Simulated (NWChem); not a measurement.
Molecule: C2H2ClF; SMILES C=C(F)Cl

```xyz
6

C     -1.1880     1.1533     0.0000
C     -0.0630     0.4523     0.0000
F      1.1463     1.0130     0.0000
Cl     0.0341    -1.2843     0.0000
H     -2.1515     0.6624     0.0000
H     -1.1403     2.2362     0.0000
```
Atoms are numbered in this order, from 1.

Program: NWChem. Geometry optimised at B3LYP/6-31G*; all other runs use it. Pople sets run with spherical d functions.

```json
[
 {"quantity": "dipole in solution (D) in water", "level": "B3LYP/6-31G*, SMD", "value": "1.78"},
 {"quantity": "anisotropy (bohr³), static", "level": "PBE/def2-SVPD", "value": "22.7"},
 {"quantity": "vertical, lowest excitation, singlet (eV)", "level": "PBE/def2-SVPD, TDA", "value": "6.10"},
 {"quantity": "−ε(HOMO) (eV)", "level": "PBE/def2-SVP", "value": "___"},
 {"quantity": "dipole (D)", "level": "B3LYP/6-31G*", "value": "___"},
 {"quantity": "highest harmonic frequency (cm⁻¹)", "level": "B3LYP/6-31G*", "value": "___"}
]
```

### Question
What belongs in the gaps?

### Answer

- −ε(HOMO) (eV), value: 6.27
- dipole (D), value: 1.31
- highest harmonic frequency (cm⁻¹), value: 3309
